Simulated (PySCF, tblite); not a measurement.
# C4H10B2FN: geometry, infrared bands and NMR shifts

What infrared bands and NMR shifts should C4H10B2FN (`BNB[C@H]1C[C@H](F)C1`) show?

The runs use tblite 0.8.0 and PySCF 2.14.0, with density-fitted response routines of our own; the level of theory stands in each step. All values are computed, except where a source is named. Atoms count from 0, in the outputs and in this text.

### Step 1. The starting structure

18 atoms, charge 0, multiplicity 1; geometry from: force field or distance geometry start.

Bonds of the start (Å): B0–N1 1.52, N1–B2 1.51, B2–C3 1.59, C3–C4 1.53, C4–C5 1.53, C5–F6 1.36, C5–C7 1.53, C7–C3 1.51, B0–H8 1.18, B0–H9 1.17, N1–H10 1.02, B2–H11 1.19, C3–H12 1.11, C4–H13 1.10, C4–H14 1.10, C5–H15 1.10, C7–H16 1.11, C7–H17 1.09.

### Step 2. Relaxing the molecule with GFN2-xTB

The job: settings as JSON, then the geometry in Å.

```
{"job": {"kind": "relax", "xc": "GFN2-xTB", "basis": "xTB"}, "charge": 0, "multiplicity": 1}
B      2.789100     0.124300    -0.538900
N      1.689900     1.039600    -0.026200
B      0.738800     0.346400     0.914600
C     -0.288500    -0.779800     0.460800
C     -1.684200    -0.362100     0.926100
C     -1.650400     0.535700    -0.318200
F     -2.852700     0.800600    -0.898700
C     -0.842000    -0.601500    -0.934300
H      3.438800    -0.481500     0.245100
H      3.325900     0.459200    -1.524900
H      1.259700     1.534500    -0.810500
H      0.849800     0.566800     2.076900
H     -0.009500    -1.812000     0.746100
H     -2.397300    -1.180400     0.748300
H     -1.732400     0.171700     1.882200
H     -1.036500     1.424800    -0.093000
H     -1.485300    -1.473300    -1.166600
H     -0.121700    -0.306700    -1.700500
```

The run is started by

```console
OMP_NUM_THREADS=1 python probes_run.py task.json out
```

The driver reads the jobs from task.json and runs them one after another.

The program printed:

```text
step      E/eV     max force
  0    -646.68344    3.138
  1    -647.03926    1.963
  2    -647.31690    2.643
  3    -647.43381    1.007
  4    -647.50440    0.542
  5    -647.53020    0.432
  6    -647.55556    0.353
  7    -647.57663    0.465
  8    -647.59753    0.364
  9    -647.61787    0.399
 10    -647.64128    0.378
 11    -647.66942    0.507
 12    -647.70305    0.518
 13    -647.73998    0.514
 14    -647.77868    0.487
 15    -647.81258    0.400
 16    -647.84002    0.426
 17    -647.86452    0.393
 18    -647.88769    0.397
 19    -647.91582    0.389
 20    -647.94681    0.472
 21    -647.97729    0.584
 22    -648.00904    0.573
 23    -648.04336    0.481
 24    -648.07056    0.359
 25    -648.08887    0.273
 26    -648.10315    0.488
 27    -648.10878    0.568
 28    -648.13147    0.356
 29    -648.14713    0.199
 30    -648.15906    0.185
 31    -648.16441    0.208
 32    -648.16980    0.194
 33    -648.17637    0.189
 34    -648.18601    0.215
 35    -648.19418    0.253
 36    -648.20379    0.292
 37    -648.21507    0.268
 38    -648.22561    0.233
 39    -648.23424    0.189
 40    -648.24279    0.204
 41    -648.25147    0.256
 42    -648.26043    0.280
 43    -648.26955    0.233
 44    -648.27786    0.198
 45    -648.28584    0.188
 46    -648.29457    0.204
 47    -648.30414    0.201
 48    -648.31358    0.201
 49    -648.32100    0.160
 50    -648.32122    0.280
 51    -648.32782    0.143
 52    -648.33011    0.114
 53    -648.33603    0.148
 54    -648.33879    0.217
 55    -648.34174    0.170
 56    -648.34420    0.111
 57    -648.34531    0.070
 58    -648.34608    0.069
 59    -648.34684    0.055
 60    -648.34748    0.053
 61    -648.34800    0.052
 62    -648.34848    0.052
 63    -648.34901    0.061
 64    -648.34957    0.065
 65    -648.35008    0.049
 66    -648.35051    0.060
 67    -648.35089    0.048
 68    -648.35130    0.052
 69    -648.35168    0.051
 70    -648.35198    0.036
 71    -648.35227    0.040
 72    -648.35259    0.042
 73    -648.35295    0.046
 74    -648.35327    0.048
 75    -648.35353    0.040
 76    -648.35373    0.029
 77    -648.35389    0.029
 78    -648.35404    0.031
 79    -648.35420    0.032
 80    -648.35441    0.037
 81    -648.35467    0.043
 82    -648.35496    0.050
 83    -648.35528    0.060
 84    -648.35568    0.056
 85    -648.35624    0.057
 86    -648.35696    0.072
 87    -648.35780    0.076
 88    -648.35877    0.119
 89    -648.36011    0.148
 90    -648.36223    0.150
 91    -648.36493    0.149
 92    -648.36734    0.137
 93    -648.36697    0.203
 94    -648.36715    0.224
 95    -648.37012    0.082
 96    -648.37039    0.087
 97    -648.37128    0.057
 98    -648.37202    0.043
 99    -648.37226    0.032
100    -648.37244    0.031
101    -648.37261    0.040
102    -648.37281    0.042
103    -648.37299    0.044
104    -648.37309    0.020
105    -648.37316    0.019
106    -648.37321    0.022
107    -648.37327    0.020
108    -648.37336    0.021
109    -648.37344    0.022
110    -648.37350    0.021
111    -648.37355    0.019
112    -648.37361    0.017
113    -648.37369    0.022
114    -648.37377    0.022
115    -648.37385    0.023
116    -648.37394    0.022
117    -648.37407    0.022
118    -648.37423    0.023
119    -648.37436    0.022
120    -648.37443    0.018
121    -648.37449    0.016
122    -648.37455    0.014
123    -648.37462    0.018
124    -648.37469    0.020
125    -648.37474    0.014
126    -648.37476    0.011
127    -648.37478    0.011
128    -648.37480    0.010
129    -648.37482    0.011
130    -648.37484    0.013
131    -648.37487    0.014
132    -648.37491    0.013
133    -648.37496    0.016
134    -648.37503    0.019
135    -648.37512    0.026
136    -648.37525    0.036
137    -648.37545    0.041
138    -648.37573    0.040
139    -648.37612    0.046
140    -648.37669    0.059
141    -648.37763    0.069
142    -648.37887    0.087
143    -648.37454    0.328
144    -648.38058    0.150
145    -648.38072    0.066
146    -648.38187    0.067
147    -648.38233    0.138
148    -648.38307    0.117
149    -648.38365    0.084
150    -648.38440    0.060
151    -648.38488    0.075
152    -648.38545    0.063
153    -648.38615    0.047
154    -648.38670    0.051
155    -648.38699    0.033
156    -648.38716    0.029
157    -648.38728    0.034
158    -648.38738    0.031
159    -648.38748    0.024
160    -648.38759    0.021
161    -648.38769    0.021
162    -648.38776    0.020
163    -648.38783    0.019
164    -648.38788    0.021
165    -648.38791    0.013
166    -648.38794    0.019
167    -648.38797    0.013
168    -648.38800    0.012
169    -648.38805    0.011
170    -648.38808    0.013
171    -648.38811    0.012
172    -648.38813    0.010
173    -648.38816    0.013
174    -648.38817    0.010
```

Step by step: (not every step is listed)

```
step  energy from step 0 (eV)  largest force (eV/Å)
   0                   0.0000                3.1381
   1                  -0.3558                1.9629
   2                  -0.6335                2.6433
   3                  -0.7504                1.0070
   4                  -0.8210                0.5421
   5                  -0.8468                0.4317
   6                  -0.8721                0.3529
   7                  -0.8932                0.4653
   8                  -0.9141                0.3643
  24                  -1.3871                0.3590
  40                  -1.5593                0.2041
  56                  -1.6608                0.1109
  72                  -1.6691                0.0421
  88                  -1.6753                0.1185
 104                  -1.6897                0.0203
 120                  -1.6910                0.0178
 136                  -1.6918                0.0359
 152                  -1.7020                0.0635
 168                  -1.7046                0.0116
 169                  -1.7046                0.0107
 170                  -1.7046                0.0127
 171                  -1.7047                0.0121
 172                  -1.7047                0.0105
 173                  -1.7047                0.0128
 174                  -1.7047                0.0098
```

Close pairs (by a distance rule), those that changed most:

```
  bond  before (Å)  after (Å)  change (Å)
 B0–N1       1.519      1.408      -0.111
 N1–B2       1.507      1.411      -0.096
 C3–C7       1.511      1.550      +0.039
C7–H16       1.108      1.088      -0.020
B2–H11       1.188      1.170      -0.018
 C3–C4       1.529      1.547      +0.018
 B0–H8       1.185      1.168      -0.017
 C5–F6       1.361      1.377      +0.016
```

The final coordinates are the input of the step that follows.

### Step 3. Harmonic vibrations with GFN2-xTB

The job: settings as JSON, then the geometry in Å.

```
{"job": {"kind": "ir", "xc": "GFN2-xTB", "basis": "xTB"}, "charge": 0, "multiplicity": 1}
B      3.299468     0.523619    -0.180467
N      1.992222     0.015155    -0.307863
B      0.981702    -0.071392     0.672676
C     -0.419946    -0.709152     0.292212
C     -1.669270    -0.199951     1.049560
C     -2.130052     0.499312    -0.229882
F     -3.431497     0.241869    -0.598782
C     -1.072134    -0.253331    -1.038435
H      3.642266     0.951394     0.850933
H      4.013417     0.506649    -1.108816
H      1.742858    -0.340001    -1.223303
H      1.209806     0.299945     1.758276
H     -0.319620    -1.797715     0.348690
H     -2.357813    -0.991628     1.337859
H     -1.487573     0.448303     1.903348
H     -2.021406     1.587447    -0.227083
H     -1.515930    -1.066222    -1.610099
H     -0.465256     0.362017    -1.700479
```

The program printed:

```text
mode    cm-1     km/mol
  1      39.7      1.81
  2      57.8      7.74
  3     108.0      1.42
  4     133.4      2.98
  5     251.6      0.42
  6     302.2      0.71
  7     334.8      3.54
  8     393.7      4.39
  9     436.6      7.98
 10     447.5      4.85
 11     648.3     17.83
 12     740.8     77.69
 13     811.9     24.61
 14     856.0      1.43
 15     860.9    164.80
 16     872.9     27.01
 17     895.7     12.15
 18     933.7     26.85
 19     990.4      6.18
 20     994.7      0.72
 21    1032.1     40.98
 22    1057.9     13.02
 23    1069.7     26.06
 24    1089.6      6.48
 25    1103.9     10.21
 26    1133.1     61.37
 27    1154.8     17.36
 28    1194.0      0.73
 29    1225.7     24.59
 30    1229.8      4.88
 31    1239.4      1.70
 32    1246.5      2.50
 33    1266.6     39.24
 34    1275.9      3.91
 35    1311.5     51.72
 36    1408.5    638.23
 37    1460.2      0.86
 38    1471.1      1.08
 39    2626.0    161.65
 40    2647.0     79.22
 41    2674.4    181.99
 42    2927.0     36.34
 43    2941.5     33.60
 44    2998.4     42.41
 45    3015.7      3.28
 46    3018.7     59.94
 47    3022.6     35.79
 48    3395.0      3.20
```

Which atoms move in the most intense modes:

```csv
cm⁻¹,km/mol,atoms
741,77.7,"H11 32 %, B2 28 %"
861,164.8,"H9 36 %, H8 35 %, B0 27 %"
1133,61.4,"H12 16 %, C5 16 %, C3 15 %"
1408,638.2,"N1 47 %, B2 19 %, H10 16 %, B0 13 %"
2626,161.7,"H9 79 %, H8 15 %"
2647,79.2,H11 89 %
2674,182.0,"H8 76 %, H9 12 %, B0 10 %"
3019,59.9,"H16 37 %, H13 27 %, H14 26 %"
```

### Step 4. Chemical shifts: PBE0/pcSseg-1

Same as in step 3 but for these lines:

```diff
@@ -1,2 +1,2 @@
-{"job": {"kind": "ir", "xc": "GFN2-xTB", "basis": "xTB"}, "charge": 0, "multiplicity": 1}
+{"job": {"kind": "nmr", "xc": "PBE0", "basis": "pcSseg-1"}, "charge": 0, "multiplicity": 1}
 B      3.299468     0.523619    -0.180467
```

With the program's defaults for keys left out, this is: GIAO PBE0/pcSseg-1 NMR shielding, non-relativistic, gas phase.

The program printed:

```text
coarse grid: 14864 points
cycle   1  E = -362.1872927672  dE =  8.869e-01  |g| = 5.664e-01  |ddm| = 3.665e+00
cycle   2  E = -362.1650643151  dE =  2.223e-02  |g| = 7.148e-01  |ddm| = 8.900e-01
cycle   3  E = -362.2526063021  dE = -8.754e-02  |g| = 6.998e-02  |ddm| = 4.747e-01
cycle   4  E = -362.2534258712  dE = -8.196e-04  |g| = 3.246e-02  |ddm| = 7.262e-02
cycle   5  E = -362.2536554000  dE = -2.295e-04  |g| = 7.272e-03  |ddm| = 2.983e-02
cycle   6  E = -362.2536679440  dE = -1.254e-05  |g| = 1.451e-03  |ddm| = 7.750e-03
cycle   7  E = -362.2536684579  dE = -5.139e-07  |g| = 2.956e-04  |ddm| = 1.533e-03
final grid: 143568 points
cycle   8  E = -362.3048239548  dE = -5.939e-05  |g| = 9.888e-03  |ddm| = 3.308e-02
cycle   9  E = -362.3048071801  dE =  1.677e-05  |g| = 1.367e-02  |ddm| = 1.788e-02
cycle  10  E = -362.3048469990  dE = -3.982e-05  |g| = 1.174e-03  |ddm| = 9.760e-03
cycle  11  E = -362.3048472469  dE = -2.479e-07  |g| = 2.970e-04  |ddm| = 1.037e-03
cycle  12  E = -362.3048472603  dE = -1.336e-08  |g| = 6.695e-05  |ddm| = 2.381e-04
cycle  13  E = -362.3048472613  dE = -1.058e-09  |g| = 1.371e-05  |ddm| = 7.084e-05
cycle  14  E = -362.3048472614  dE = -4.161e-11  |g| = 3.965e-06  |ddm| = 1.658e-05
converged SCF energy = -362.3048472614

GIAO shielding tensors (ppm)
atom      isotropic    diamagn.    paramagn.     s11        s22        s33       span
  0 B       49.457     192.934    -143.477      5.279     25.295    117.799    112.521
  1 N       75.317     323.264    -247.947    -84.282     71.583    238.649    322.931
  2 B       42.477     193.703    -151.225    -10.025     35.454    102.003    112.028
  3 C      168.392     252.318     -83.926    162.849    166.721    175.605     12.756
  4 C      150.386     250.929    -100.543    128.186    147.482    175.489     47.302
  5 C       97.720     251.303    -153.583     61.461     80.426    151.274     89.813
  6 F      350.454     467.815    -117.360    308.675    360.755    381.932     73.257
  7 C      151.524     250.346     -98.822    131.940    143.366    179.265     47.325
  8 H       26.176      29.449      -3.274     23.650     26.789     28.089      4.439
  9 H       26.197      28.384      -2.187     24.211     26.678     27.703      3.492
 10 H       24.471      33.610      -9.139     21.329     23.629     28.455      7.126
 11 H       25.810      31.643      -5.833     22.935     25.699     28.797      5.862
 12 H       29.915      32.240      -2.326     26.306     28.056     35.382      9.076
 13 H       28.938      30.046      -1.109     26.555     26.969     33.289      6.734
 14 H       29.026      30.832      -1.805     25.679     26.923     34.477      8.798
 15 H       26.679      31.094      -4.415     22.985     27.983     29.068      6.083
 16 H       28.975      30.738      -1.763     26.471     27.319     33.133      6.662
 17 H       29.410      32.525      -3.115     25.465     28.714     34.050      8.584
```

It took 1.8 min on 1 thread of Intel Xeon at 2.50GHz, shared host; peak memory 0.83 GiB.

The references, computed at this level on geometries of the same kind, shield at (ppm): 1H TMS 31.72, 13C TMS 186.9, 19F CFCl3 170.9, 15N NH3 267.7, 11B BF3·OEt2 100.1. Their shielding less the atom's gives the shift. The references are single molecules in the gas phase, so shifts against H2O, NH3 or PH3 are not on the usual liquid scales. Atoms listed in one row are averaged.

```
   atoms                           environment  σ (ppm)  δ (ppm)  δ scaled to CDCl3
      C5                    sp3 CH bonded to F     97.7     89.2               85.1
  C4, C7                     sp3 CH2 in a ring    151.0     36.0               33.2
      C3                    sp3 CH bonded to B    168.4     18.5               16.2
     H10  hydrogen on a nitrogen bonded to 2 B    24.47     7.25                  –
     H11    hydrogen on a boron bonded to C, N    25.81     5.91                  –
  H8, H9       hydrogen on a boron bonded to N    26.19     5.53                  –
     H15     hydrogen on an sp3 CH bonded to F    26.68     5.04               4.86
H13, H16      hydrogen on an sp3 CH2 in a ring    28.96     2.76               2.71
H14, H17      hydrogen on an sp3 CH2 in a ring    29.22     2.50               2.46
     H12     hydrogen on an sp3 CH bonded to B    29.91     1.80               1.80
      B2               boron bonded to C, N, H     42.5     57.6                  –
      B0                boron bonded to N, 2 H     49.5     50.6                  –
      N1             nitrogen bonded to 2 B, H     75.3    192.4                  –
      F6             fluorine on an sp3 carbon    350.5   -179.5                  –
```

The scaled column applies a straight-line fit of computed shieldings to shifts measured in CDCl3, and one for carbons that bear F (root-mean-square error 0.16 ppm for H, 1.9 ppm for C).

The run also stored atomic charges by several schemes (e):

```
 atoms  Mulliken    IAO  Hirshfeld  ESP fit
    B0      0.16   0.06       0.15     0.27
    N1     -0.50  -0.42      -0.20    -0.33
    B2      0.42   0.19       0.18     0.14
    C3     -0.52  -0.26      -0.10     0.16
C4, C7     -0.16  -0.28      -0.08    -0.34
    C5      0.16   0.19       0.07     0.48
    F6     -0.34  -0.33      -0.13    -0.33
```

Mayer bond orders: B0–N1 1.24, N1–B2 1.19, B2–C3 0.90, C3–C4 1.04, C4–C5 1.04, C5–F6 0.88, C5–C7 1.04, C7–C3 1.03.

Ring of atoms C3, C4, C5, C7: NICS(0) -1.9, NICS(1) -1.4, NICS(1)zz 3.2 ppm.

The fields below are evaluated on a grid from the run's orbitals.

Frontier orbitals at PBE0/pcSseg-1, with the share of their density that lies nearest to each atom:

```
orbital  energy (eV)                                                 lies on
   HOMO        -8.56             C3 19 %; F6 15 %; C4, C5, C7 about 9 % each
   LUMO        -1.24  B0, B2 about 30 % each; H8, H9 about 9 % each; H11 6 %
```

ELF in a plane through or near 7 of the atoms.

Ten even steps from '0' (0.00) to '9' (1.00):
```
0000000000000000000000000000
0000000000000000000000000000
0000000000000000000000000000
0000000001797100541000000000
0000001004999503995000000000
0000378205999705997100000000
0000899803999603996210000000
0001899920797413614410000000
0000599733510765537200000000
0000252166872863378214200000
0003783683482455354378510000
0018999466760055685588510000
0019999516870484262387300000
0007999205840899541144100000
0001898001300898330001000000
0000011000000674100000000000
0000000000000010000000000000
0000000000000000000000000000
0000000000000000000000000000
0000000000000000000000000000
```
The map spans 13.4 Å across and 8.9 Å up, centred on the molecule. Atoms in the plane (x, y in Å): B0 (-3.3, 0.0), N1 (-2.0, -0.2), B2 (-0.9, 0.7), C4 (1.7, 1.0), C7 (1.0, -1.1), H9 (-4.1, -0.9), H11 (-1.2, 1.8).

On the surface of density 0.002 e/bohr³ the electrostatic potential runs from -1.11 V near F6 to 1.71 V near H10.

### Step 5. Outcome

| quantity | value |
| --- | --- |
| strongest single infrared mode (GFN2-xTB) | 1408 cm⁻¹, 638 km/mol |
| zero-point energy (GFN2-xTB) | 89.1 kcal/mol |
| 13C shifts against TMS (PBE0/pcSseg-1) | 89.2, 36.0, 18.5 ppm |
| 1H shifts against TMS (PBE0/pcSseg-1) | 7.25, 5.91, 5.53, 5.04, 2.76, 2.50, 1.80 ppm |
| 11B shifts against BF3·OEt2 (PBE0/pcSseg-1) | 57.6, 50.6 ppm |
| 15N shifts against NH3 (PBE0/pcSseg-1) | 192.4 ppm |
| 19F shifts against CFCl3 (PBE0/pcSseg-1) | -179.5 ppm |
| surface potential, least and greatest | -1.11 V and 1.71 V |

What this shows: The optimisation took 174 steps and gained 1.705 eV; among the bonded pairs, B0–N1 changed most, from 1.519 to 1.408 Å. All 48 modes are real, so the xTB geometry is a minimum. The strongest single mode, at 1408 cm⁻¹, is spread over several atoms, N1, B2, H10, B0 among them. GFN2-xTB is a fitted tight-binding method: band positions and strengths are rough. Its intensities can rank the bands wrongly. At PBE0/pcSseg-1: The largest span, 323 ppm, is at N1, where the paramagnetic term is -248 ppm. By nearest atom (PBE0/pcSseg-1), the HOMO sits on C3 19 %; F6 15 % and the LUMO on B0, B2 about 30 % each; H8, H9 about 9 % each.
